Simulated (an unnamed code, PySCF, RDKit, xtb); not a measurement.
# Solving SiNH2ClOF, step by step

Task: start from the formula SiNH2ClOF (odd number of electrons), draw up candidate structures, narrow them down in stages, and characterise the one that lies lowest at 298.15 K.

The funnel: GFN2-xTB relaxations, single points with a density functional, relaxations at PBE-D3(BJ)/def2-SVP, harmonic vibrations, and a last energy at a higher level. All values are calculated.

4 further runs of the same task are left out: 1 that didn't finish, 3 set aside as unsound or not needed.

### Step 1. Candidates

All bonding patterns within simple valence rules are listed by program: one Lewis structure each, at most two rings and one unusual centre or charged pair. O–O, O–halogen and N–halogen bonds and N–N–N chains are not drawn. That gives 8 candidates.

| label | SMILES | spin |
| --- | --- | --- |
| c107 | NO[Si](F)Cl | doublet |
| c332 | [O]N[Si@H](F)Cl | doublet |
| c488 | O[N][Si@H](F)Cl | doublet |
| c639 | [NH]O[Si@H](F)Cl | doublet |
| c665 | [O-][NH2+][Si](F)Cl | doublet |
| c703 | [NH][Si@](O)(F)Cl | doublet |
| c863 | N[Si@]([O])(F)Cl | doublet |
| c931 | ON[Si](F)Cl | doublet |

Candidates are built by distance geometry, with a force field where one applies, in up to four conformers (letters a to d). 2 starts with atoms placed at random are added, to find patterns that the rules miss.

### Step 2. First filter: tight binding

All 26 starts are relaxed the same way. One of them, c332d (enumerated, embedded by distance geometry and MMFF94), in full:

start.xyz

```xyz
7
c332d
Cl     2.698878     2.323420     1.112704
F      2.124724     2.605731    -1.958269
N      1.297247     0.217122    -0.862599
O      0.692630    -0.445894     0.276436
Si     1.532793     1.686945    -0.424734
H      2.747121    -0.197445    -0.524094
H     -0.070913     2.555012    -0.095550
```

Launch:

```sh
$ xtb start.xyz --gfn 2 --opt --uhf 1
```

Standard output, shortened:

```text
* xtb version 6.7.1
[...]
          :  # basis functions                  34          :
[...]
          :  # electrons                        31          :
[...]
          :  Hamiltonian                  GFN2-xTB          :
[...]
          :  net charge                          0          :
          :  unpaired electrons                  1          :
[...]
   *** convergence criteria satisfied after 18 iterations ***
[...]
   *** GEOMETRY OPTIMIZATION CONVERGED AFTER 27 ITERATIONS ***
[...]
   *** convergence criteria satisfied after 3 iterations ***
[...]
         ::                     SUMMARY                     ::
         :::::::::::::::::::::::::::::::::::::::::::::::::::::
         :: total energy             -19.038240126971 Eh    ::
         :: gradient norm              0.000355102775 Eh/a0 ::
         :: HOMO-LUMO gap              4.219017783637 eV    ::
         ::.................................................::
         :: SCC energy               -19.108907199179 Eh    ::
         :: -> isotropic ES            0.056350994652 Eh    ::
         :: -> anisotropic ES         -0.002302173478 Eh    ::
         :: -> anisotropic XC         -0.003077226320 Eh    ::
         :: -> dispersion             -0.004423587361 Eh    ::
         :: repulsion energy           0.070667072208 Eh    ::
         :: add. restraining           0.000000000000 Eh    ::
         :: total charge              -0.000000000000 e     ::
         :::::::::::::::::::::::::::::::::::::::::::::::::::::
[...]
        16        1.0000           -0.3686027             -10.0302 (HOMO)
        17                         -0.2135566              -5.8112 (LUMO)
[...]
     #   Z          covCN         q      C6AA      α(0)
     1  17          0.805    -0.112   102.523    15.489
     2   9          0.705    -0.260    11.883     4.070
     3   7          2.600    -0.024    21.725     6.922
     4   8          0.933    -0.366    20.979     6.143
     5  14          3.264     0.579   124.146    22.913
     6   1          0.859     0.179     1.217     1.728
     7   1          0.923     0.002     3.016     2.716
[...]
     #   Z sym  total        # sym  WBO       # sym  WBO       # sym  WBO
 ---------------------------------------------------------------------------
     1  17      1.393 --     5      1.240
     2   9      1.200 --     5      1.079
     3   7      3.498 --     4      1.501     5      0.942     6      0.932
     4   8      1.609 --     3      1.501
     5  14      4.190 --     1      1.240     2      1.079     3      0.942
                             7      0.867
     6   1      0.968 --     3      0.932
     7   1      1.000 --     5      0.867
 ---------------------------------------------------------------------------
[...]
molecular dipole:
                 x           y           z       tot (Debye)
 q only:       -0.141       0.777      -0.482
   full:       -0.040       0.640      -0.545       2.139
molecular quadrupole (traceless):
[...]
          | TOTAL ENERGY              -19.038240126971 Eh   |
          | GRADIENT NORM               0.000355102775 Eh/α |
          | HOMO-LUMO GAP               4.219017783637 eV   |
           -------------------------------------------------
[...]
```

### Step 3. What the search left

26 of the 26 relaxations converged; 8 ended on a minimum already found. 18 distinct structures remain:

| label | start | SMILES after | spin | energy (kcal/mol) | note |
| --- | --- | --- | --- | --- | --- |
| c863b | drawn | [NH2][Si]([O])([F])[Cl] ‡ | doublet | 0.0 |  |
| c703a | drawn | [NH][Si@](O)(F)Cl | doublet | 4.0 |  |
| c703b | drawn | [NH][Si@](O)(F)Cl | doublet | 4.8 |  |
| c420 | random and drawn | [NH]O[Si@H](F)Cl | doublet | 32.8 |  |
| c639b | drawn | [NH]O[Si@H](F)Cl | doublet | 33.7 |  |
| c332d | drawn | [O]N[Si@H](F)Cl | doublet | 35.7 |  |
| c332c | drawn | [O]N[Si@H](F)Cl | doublet | 37.0 |  |
| c332b | drawn | [O]N[Si@H](F)Cl | doublet | 37.5 |  |
| c107b | drawn | NO[Si](F)Cl | doublet | 38.7 |  |
| c665b | drawn | NO[Si](F)Cl | doublet | 38.7 | bonds changed |
| c107c | drawn | NO[Si](F)Cl | doublet | 38.8 |  |
| c488d | drawn | O[N][Si@H](F)Cl | doublet | 40.6 |  |
| c488c | drawn | O[N][Si@H](F)Cl | doublet | 41.8 |  |
| c931b | drawn | ON[Si](F)Cl | doublet | 47.2 |  |
| c931d | drawn | ON[Si](F)Cl | doublet | 47.4 |  |
| c931c | drawn | ON[Si](F)Cl | doublet | 49.4 |  |
| c720 | random | [Cl].[FH].[NH][Si][O] ‡ | doublet | 52.0 | fell apart |
| c665a | drawn | [O-][NH2+][Si](F)Cl | doublet | 81.2 |  |

‡ marks the bonded skeleton alone, with all bonds drawn single: no Lewis structure was assigned that passes a check against the bond lengths.

GFN2-xTB has no spin polarisation, so it can't rank spin states and is rough for open shells.

### Step 4. Second filter: single points

A choice of the minima (the low ones first, few conformers of a pattern, up to a cap) and the lowest that fell apart get a single point at r2SCAN-D4/def2-SVP on the tight-binding geometry, and one at HF/STO-3G for comparison. The first, c863b:

input.yaml

```yaml
basis:
  gaussian:
    orbitals: def2-SVP
crystal:
  periodic: [false, false, false]
  atoms:
    - {symbol: Cl, position_ang: [1.381268, 0.076883, -1.205486]}
    - {symbol: F, position_ang: [-1.010864, 1.434579, -2.248353]}
    - {symbol: "N", position_ang: [-0.972828, -0.234436, -0.306939]}
    - {symbol: O, position_ang: [-0.162083, 2.522119, 0.155238]}
    - {symbol: Si, position_ang: [-0.412778, 1.365760, -0.769289]}
    - {symbol: H, position_ang: [-0.801571, -0.610243, 0.609400]}
    - {symbol: H, position_ang: [-1.280549, -0.919262, -0.979438]}
magnetization:
  spin_polarized: true
  initial_magnetization: 1
hamiltonian:
  xc: r2scan
  dispersion: d4
scf:
  lower_state_search: "off"
```

Launch:

```sh
$ dft run input.yaml --threads 2 --pin off --max-ram 4350MiB --events-out events.jsonl --progress --plain --runs-dir runs
```

Standard output, shortened:

```text
Warning: RAYON_NUM_THREADS=2 ignored (pool sized by the plan → 2); use --threads N
Functional definition: r2SCAN
  name "r2SCAN"
[...]
970 factors; their error is unknown
[...]
mean field -26672.99215613 eV, -980.2143821342 hartree, gradient 5.8e-6 eV, S^2 0.755316; 0 other end points of the search recorded, 0 dependent functions left out
reference -26672.99216409 eV, -980.2143824267 hartree; 29, 28 occupied and 59, 60 virtual orbitals, 970 factors
Total energy: -26673.03376360 eV, -980.2159111805 hartree
Checks for a lower state left out: stability, starts, cluster_reference, orbital_swaps, neighbouring_geometries, increment
```

Wall time 4.5 s (2 threads of Arm Neoverse N1, shared host).

Relative energies in kcal/mol, each column from its lowest structure that stays in one piece:

| label | SMILES | spin | GFN2-xTB | HF/STO-3G | r2SCAN-D4/def2-SVP |
| --- | --- | --- | --- | --- | --- |
| c703a | [NH][Si@](O)(F)Cl | doublet | 4.0 | 0.0 | 0.0 |
| c703b | [NH][Si@](O)(F)Cl | doublet | 4.8 | 0.5 | 0.3 |
| c863b | [NH2][Si]([O])([F])[Cl] ‡ | doublet | 0.0 | 50.3 | 22.0 |
| c420 | [NH]O[Si@H](F)Cl | doublet | 32.8 | 13.6 | 46.8 |
| c720 | [Cl].[FH].[NH][Si][O] ‡ | doublet | 52.0 | 189.8 | 118.3 |

‡ marks the bonded skeleton alone, with all bonds drawn single: no Lewis structure was assigned that passes a check against the bond lengths.

### Step 5. Relaxing the best candidates

3 candidates are relaxed at PBE-D3(BJ)/def2-SVP (chosen among the lowest in one piece). The first, c703a:

input.yaml

```yaml
crystal:
  periodic: [false, false, false]
  atoms:
    - {symbol: Cl, position_ang: [0.320764, -1.548078, -0.944244]}
    - {symbol: F, position_ang: [-1.699295, 0.319818, -1.916590]}
    - {symbol: N, position_ang: [-1.042099, 0.568873, 0.744334]}
    - {symbol: O, position_ang: [0.632337, 1.304129, -1.304270]}
    - {symbol: Si, position_ang: [-0.512177, 0.287449, -0.826933]}
    - {symbol: H, position_ang: [-1.785367, 0.087297, 1.218337]}
    - {symbol: H, position_ang: [0.537806, 2.249467, -1.228870]}
basis:
  gaussian: {orbitals: def2-SVP}
relax: {f_tol: 0.003}
magnetization: {spin_polarized: true, initial_magnetization: 1}
hamiltonian: {xc: pbe, dispersion: d3bj}
```

Launch:

```sh
$ dft run input.yaml --threads 2 --pin off --max-ram 4350MiB --events-out events.jsonl --progress --plain --runs-dir runs
```

Standard output, shortened:

```text
Warning: RAYON_NUM_THREADS=2 ignored (pool sized by the plan → 2); use --threads N
[...]
Functional definition: PBE
  name "PBE"
[...]
970 factors; their error is unknown
[...]
mean field -26662.37324610 eV, -979.8241443884 hartree, gradient 3.1e-5 eV, S^2 0.752336; 3 other end points of the search recorded, 0 dependent functions left out
[...]
reference -26662.37327402 eV, -979.8241454144 hartree; 29, 28 occupied and 59, 60 virtual orbitals, 970 factors
relax step   1: F+E_penalty+E_count = -26662.52951348 eV  Δ(F+E_penalty+E_count) = +0.000e0 eV  max|allowed force component| = 1.274e0 eV/Å  Δτ_max = 0.0000 Å  (70 SCF iters, accepted)
[...]
relax step   7: F+E_penalty+E_count = -26662.73499216 eV  Δ(F+E_penalty+E_count) = -7.704e-3 eV  max|allowed force component| = 1.112e-1 eV/Å  Δτ_max = 0.0473 Å  (33 SCF iters, accepted)
[...]
mean field -26662.61765458 eV, -979.8331262344 hartree, gradient 5.1e-5 eV, S^2 0.752528; 4 other end points of the search recorded, 0 dependent functions left out
[...]
reference -26662.61768262 eV, -979.8331272651 hartree; 29, 28 occupied and 59, 60 virtual orbitals, 970 factors
Total energy: -26662.77341236 eV, -979.8388502272 hartree
Atom 0 at     0.484243    -1.474927    -0.888517 Å, force     0.000128    -0.000119     0.000002 eV/Å
Atom 1 at    -1.836888     0.109392    -1.904861 Å, force    -0.000641    -0.000173    -0.000347 eV/Å
Atom 2 at    -0.952453     0.582484     0.778969 Å, force    -0.000148    -0.000121    -0.000291 eV/Å
Atom 3 at     0.287916     1.563572    -1.519511 Å, force    -0.000364    -0.000085    -0.000314 eV/Å
Atom 4 at    -0.575801     0.299133    -0.898720 Å, force     0.000511     0.000229     0.000430 eV/Å
Atom 5 at    -1.881687     0.228499     1.075633 Å, force     0.000152     0.000172     0.000049 eV/Å
Atom 6 at     0.926638     1.960803    -0.901230 Å, force     0.000362     0.000097     0.000471 eV/Å
Dipole moment:     0.024909     0.136267     0.299626 e Å
```

It took 2 min on 2 threads of Arm Neoverse N1, shared host.

Energy change by step (eV): 0.0000, -0.1119, -0.1578, -0.1839, -0.1962, -0.1978, -0.2055, -0.1765, -0.2094, -0.2130, -0.2148, -0.2148, -0.2152, -0.1733, -0.2234, -0.2336, -0.2341, -0.2118, -0.2416, -0.2427, -0.2434, -0.2438, -0.2439, -0.2439, -0.2439, -0.2439.

After the run. Bond lengths: Cl1–Si5 2.067 Å, F2–Si5 1.624 Å, N3–Si5 1.743 Å, O4–Si5 1.652 Å, N3–H6 1.038 Å, O4–H7 0.974 Å. Angles: Cl1–Si5–F2 107.5°, Cl1–Si5–N3 104.2°, Cl1–Si5–O4 113.0°, F2–Si5–N3 116.6°, F2–Si5–O4 105.2°, N3–Si5–O4 110.5°, Si5–N3–H6 114.4°, Si5–O4–H7 114.6°.

### Step 6. Ranking at PBE-D3(BJ)/def2-SVP

| label | spin | r2SCAN-D4/def2-SVP (kcal/mol) | PBE-D3(BJ)/def2-SVP, relaxed (kcal/mol) | time |
| --- | --- | --- | --- | --- |
| c863b | doublet | 22.0 | 0.0 | 78 s |
| c703a | doublet | 0.0 | 2.4 | 2 min |
| c703b | doublet | 0.3 | 2.9 | 91 s |

c863b: Bond lengths: Cl1–Si5 2.055 Å, F2–Si5 1.624 Å, N3–Si5 1.756 Å, O4–Si5 1.619 Å, N3–H6 1.026 Å, N3–H7 1.027 Å. Angles: Cl1–Si5–F2 107.1°, Cl1–Si5–N3 108.9°, Cl1–Si5–O4 117.1°, F2–Si5–N3 106.9°, F2–Si5–O4 116.7°, N3–Si5–O4 99.1°, Si5–N3–H6 119.4°, Si5–N3–H7 119.1°, H6–N3–H7 111.5°.

c703a: Bond lengths: Cl1–Si5 2.067 Å, F2–Si5 1.624 Å, N3–Si5 1.743 Å, O4–Si5 1.652 Å, N3–H6 1.038 Å, O4–H7 0.974 Å. Angles: Cl1–Si5–F2 107.5°, Cl1–Si5–N3 104.2°, Cl1–Si5–O4 113.0°, F2–Si5–N3 116.6°, F2–Si5–O4 105.2°, N3–Si5–O4 110.5°, Si5–N3–H6 114.4°, Si5–O4–H7 114.6°.

c703b: Bond lengths: Cl1–Si5 2.057 Å, F2–Si5 1.627 Å, N3–Si5 1.748 Å, O4–Si5 1.657 Å, N3–H6 1.037 Å, O4–H7 0.975 Å. Angles: Cl1–Si5–F2 107.5°, Cl1–Si5–N3 117.6°, Cl1–Si5–O4 106.3°, F2–Si5–N3 106.1°, F2–Si5–O4 111.2°, N3–Si5–O4 108.1°, Si5–N3–H6 114.5°, Si5–O4–H7 114.0°.

### Step 7. Harmonic analysis of the finalists

The lowest few in one piece go on as finalists. Harmonic vibrations at PBE-D3(BJ)/def2-SVP test each finalist and give the zero-point energy and the thermal terms. The first, c863b:

input.yaml

```yaml
crystal:
  periodic: [false, false, false]
  atoms:
    - {symbol: Cl, position_ang: [1.831769, 0.611582, -1.226270]}
    - {symbol: F, position_ang: [-0.766074, 1.337447, -2.470519]}
    - {symbol: N, position_ang: [-0.990876, -0.341304, -0.345450]}
    - {symbol: O, position_ang: [-0.539235, 2.137500, 0.161905]}
    - {symbol: Si, position_ang: [-0.158774, 1.065238, -0.989201]}
    - {symbol: H, position_ang: [-0.619165, -0.809387, 0.488254]}
    - {symbol: H, position_ang: [-2.017050, -0.365676, -0.363585]}
basis:
  gaussian:
    orbitals: def2-SVP
magnetization:
  spin_polarized: true
  initial_magnetization: 1
hamiltonian:
  xc: {name: PBE}
  dispersion: d3bj
scf:
  lower_state_search: off
phonons: {}
```

Launch:

```sh
$ dft run input.yaml --threads 2 --pin off --max-ram 4350MiB --events-out events.jsonl --progress --plain --runs-dir runs
```

Standard output, shortened:

```text
Warning: RAYON_NUM_THREADS=2 ignored (pool sized by the plan → 2); use --threads N
[... 2 set-up lines as earlier in the session ...]
[...]
970 factors; their error is unknown
[...]
mean field -26662.72184814 eV, -979.8369552772 hartree, gradient 6.0e-6 eV, S^2 0.753731; 0 other end points of the search recorded, 0 dependent functions left out
[...]
reference -26662.72187494 eV, -979.8369562619 hartree; 29, 28 occupied and 59, 60 virtual orbitals, 970 factors
[...]
970 factors; their error is unknown
mean field -26662.72184277 eV, -979.8369550798 hartree, gradient 2.4e-6 eV, S^2 0.753732; 0 other end points of the search recorded, 0 dependent functions left out
[...]
reference -26662.72186957 eV, -979.8369560646 hartree; 29, 28 occupied and 59, 60 virtual orbitals, 970 factors
[...]
970 factors; their error is unknown
[...]
Total energy: -26662.87775258 eV, -979.8426846596 hartree
Atom 0 at     1.831769     0.611582    -1.226270 Å, force    -0.000923    -0.000139     0.000520 eV/Å
Atom 1 at    -0.766074     1.337447    -2.470519 Å, force    -0.000392     0.000670    -0.001603 eV/Å
Atom 2 at    -0.990876    -0.341304    -0.345450 Å, force     0.000447    -0.001436     0.002609 eV/Å
Atom 3 at    -0.539235     2.137500     0.161905 Å, force     0.000112    -0.000824    -0.000077 eV/Å
Atom 4 at    -0.158774     1.065238    -0.989201 Å, force     0.000165     0.000550     0.000072 eV/Å
Atom 5 at    -0.619165    -0.809387     0.488254 Å, force    -0.001424     0.000684    -0.001660 eV/Å
Atom 6 at    -2.017050    -0.365676    -0.363585 Å, force     0.002014     0.000496     0.000139 eV/Å
Dipole moment:    -0.275800    -0.622434     0.222263 e Å
Vibrations: 113.88 189.50 235.18 265.52 287.91 300.65 496.00 537.09 738.04 764.84 862.56 1006.33 1478.28 3462.75 3568.19 cm⁻¹, zero-point energy 0.886904 eV
Checks for a lower state left out: stability, starts, cluster_reference, orbital_swaps, neighbouring_geometries, increment
```

Run time: 86 s. Hardware: 2 threads of Arm Neoverse N1, shared host.

### Step 8. Thermal terms of the finalists

At 298.15 K and 1 atm, ideal gas, rigid rotor and harmonic oscillator:

| label | SMILES | spin | point group | lowest mode (cm⁻¹) | zero-point (kcal/mol) | G − E (kcal/mol) |
| --- | --- | --- | --- | --- | --- | --- |
| c863b | N[Si@]([O])(F)Cl | doublet | C1 | 114 | 20.5 | 0.2 |
| c703a | [NH][Si@](O)(F)Cl | doublet | C1 | 148 | 19.3 | -1.0 |
| c703b | [NH][Si@](O)(F)Cl | doublet | C1 | 109 | 19.3 | -1.1 |

Chiral structures get −RT ln 2 for their mirror image.

### Step 9. The final energy

Single points at CCSD(T)/def2-SVP + MP2/def2-TZVPP - MP2/def2-SVP on the refined geometries decide the order.

c863b, CCSD(T)/def2-SVP:

input.yaml, as its differences from that of step 7:

```diff
@@ -16,7 +16,6 @@
   initial_magnetization: 1
-hamiltonian:
-  xc: {name: PBE}
-  dispersion: d3bj
+correlation:
+  method: ccsd_t
+  frozen_orbitals: {"N": 1, F: 1, O: 1, Si: 5, Cl: 5, H: 0}
 scf:
-  lower_state_search: off
-phonons: {}
+  omitted_lower_state_checks: [cluster_reference]
```

Launch:

```sh
$ dft run input.yaml --threads 2 --pin off --max-ram 4350MiB --events-out events.jsonl --progress --plain --runs-dir runs
```

Standard output, shortened:

```text
Warning: RAYON_NUM_THREADS=2 ignored (pool sized by the plan → 2); use --threads N
Functional definition: HF
  name "HF"
[...]
825 factors; integrals over basis functions are off by at most 9.6e-4 eV
[...]
mean field -26614.30131958 eV, -978.0575336733 hartree, gradient 2.1e-6 eV, S^2 0.758644; 5 other end points of the search recorded, 0 dependent functions left out
13 core orbitals not correlated: weight in the atoms' cores, before any rotation towards them, 1.000 or more for the frozen orbitals, at most 0.000 for the correlated occupied ones
reference -26614.30131958 eV, -978.0575336733 hartree; 16, 15 occupied and 59, 60 virtual orbitals, 825 factors
second order -19.46697406 eV of doubles, -0.00000000 eV of singles
cycle   1  -19.97885499 eV  change   -5.1e-1 eV  update   1.0e-1
[...]
cycle  20  -20.59060923 eV  change    1.2e-5 eV  update   1.2e-5
perturbative correction -0.45671929 eV, -0.0167841244 hartree
Total energy: -26635.34864811 eV, -978.8310087302 hartree
Checks for a lower state left out: cluster_reference
```

Run time: 41 s. Hardware: 2 threads of Arm Neoverse N1, shared host; peak memory 0.58 GiB.

### Step 10. c863b at MP2/def2-TZVPP

input.yaml, as its differences from that of step 9:

```diff
@@ -12,3 +12,3 @@
   gaussian:
-    orbitals: def2-SVP
+    orbitals: def2-TZVPP
 magnetization:
@@ -17,5 +17,3 @@
 correlation:
-  method: ccsd_t
+  method: mp2
   frozen_orbitals: {"N": 1, F: 1, O: 1, Si: 5, Cl: 5, H: 0}
-scf:
-  omitted_lower_state_checks: [cluster_reference]
```

Launch:

```sh
$ dft run input.yaml --threads 2 --pin off --max-ram 4350MiB --events-out events.jsonl --progress --plain --runs-dir runs
```

Standard output, shortened:

```text
Warning: RAYON_NUM_THREADS=2 ignored (pool sized by the plan → 2); use --threads N
[... 2 set-up lines as earlier in the session ...]
[...]
1255 factors; integrals over basis functions are off by at most 9.2e-4 eV
[...]
mean field -26629.83327227 eV, -978.6283224066 hartree, gradient 3.4e-6 eV, S^2 0.760564; 5 other end points of the search recorded, 0 dependent functions left out
13 core orbitals not correlated: weight in the atoms' cores, before any rotation towards them, 1.000 or more for the frozen orbitals, at most 0.000 for the correlated occupied ones
reference -26629.83327227 eV, -978.6283224066 hartree; 16, 15 occupied and 176, 177 virtual orbitals, 1255 factors
second order -25.82092018 eV of doubles, -0.00000000 eV of singles
Total energy: -26655.65419245 eV, -979.5772237210 hartree
```

Wall time 32 s (2 threads of Arm Neoverse N1, shared host); peak memory 0.56 GiB.

### Step 11. c703a at CCSD(T)/def2-SVP

input.yaml

```yaml
crystal:
  periodic: [false, false, false]
  atoms:
    - {symbol: Cl, position_ang: [0.484243, -1.474927, -0.888517]}
    - {symbol: F, position_ang: [-1.836888, 0.109392, -1.904861]}
    - {symbol: N, position_ang: [-0.952453, 0.582484, 0.778969]}
    - {symbol: O, position_ang: [0.287916, 1.563572, -1.519511]}
    - {symbol: Si, position_ang: [-0.575801, 0.299133, -0.898720]}
    - {symbol: H, position_ang: [-1.881687, 0.228499, 1.075633]}
    - {symbol: H, position_ang: [0.926638, 1.960803, -0.901230]}
basis:
  gaussian:
    orbitals: def2-SVP
magnetization:
  spin_polarized: true
  initial_magnetization: 1
correlation:
  method: ccsd_t
  frozen_orbitals: {"N": 1, F: 1, O: 1, Si: 5, Cl: 5, H: 0}
scf:
  omitted_lower_state_checks: [cluster_reference]
```

Launch:

```sh
$ dft run input.yaml --threads 2 --pin off --max-ram 4350MiB --events-out events.jsonl --progress --plain --runs-dir runs
```

Standard output, shortened:

```text
Warning: RAYON_NUM_THREADS=2 ignored (pool sized by the plan → 2); use --threads N
[... 2 set-up lines as earlier in the session ...]
[...]
826 factors; integrals over basis functions are off by at most 8.0e-4 eV
[...]
mean field -26614.64171190 eV, -978.0700428602 hartree, gradient 1.9e-6 eV, S^2 0.757463; 2 other end points of the search recorded, 0 dependent functions left out
13 core orbitals not correlated: weight in the atoms' cores, before any rotation towards them, 1.000 or more for the frozen orbitals, at most 0.000 for the correlated occupied ones
reference -26614.64171190 eV, -978.0700428602 hartree; 16, 15 occupied and 59, 60 virtual orbitals, 826 factors
second order -19.65579345 eV of doubles, -0.00000000 eV of singles
cycle   1  -20.09402313 eV  change   -4.4e-1 eV  update   9.3e-2
[...]
cycle  14  -20.60186004 eV  change    4.4e-6 eV  update   1.7e-5
perturbative correction -0.41614487 eV, -0.0152930417 hartree
Total energy: -26635.65971680 eV, -978.8424402939 hartree
Checks for a lower state left out: cluster_reference
```

Wall time 31 s (2 threads of Arm Neoverse N1, shared host); peak memory 0.58 GiB.

(Continued in part 2 of 2.)
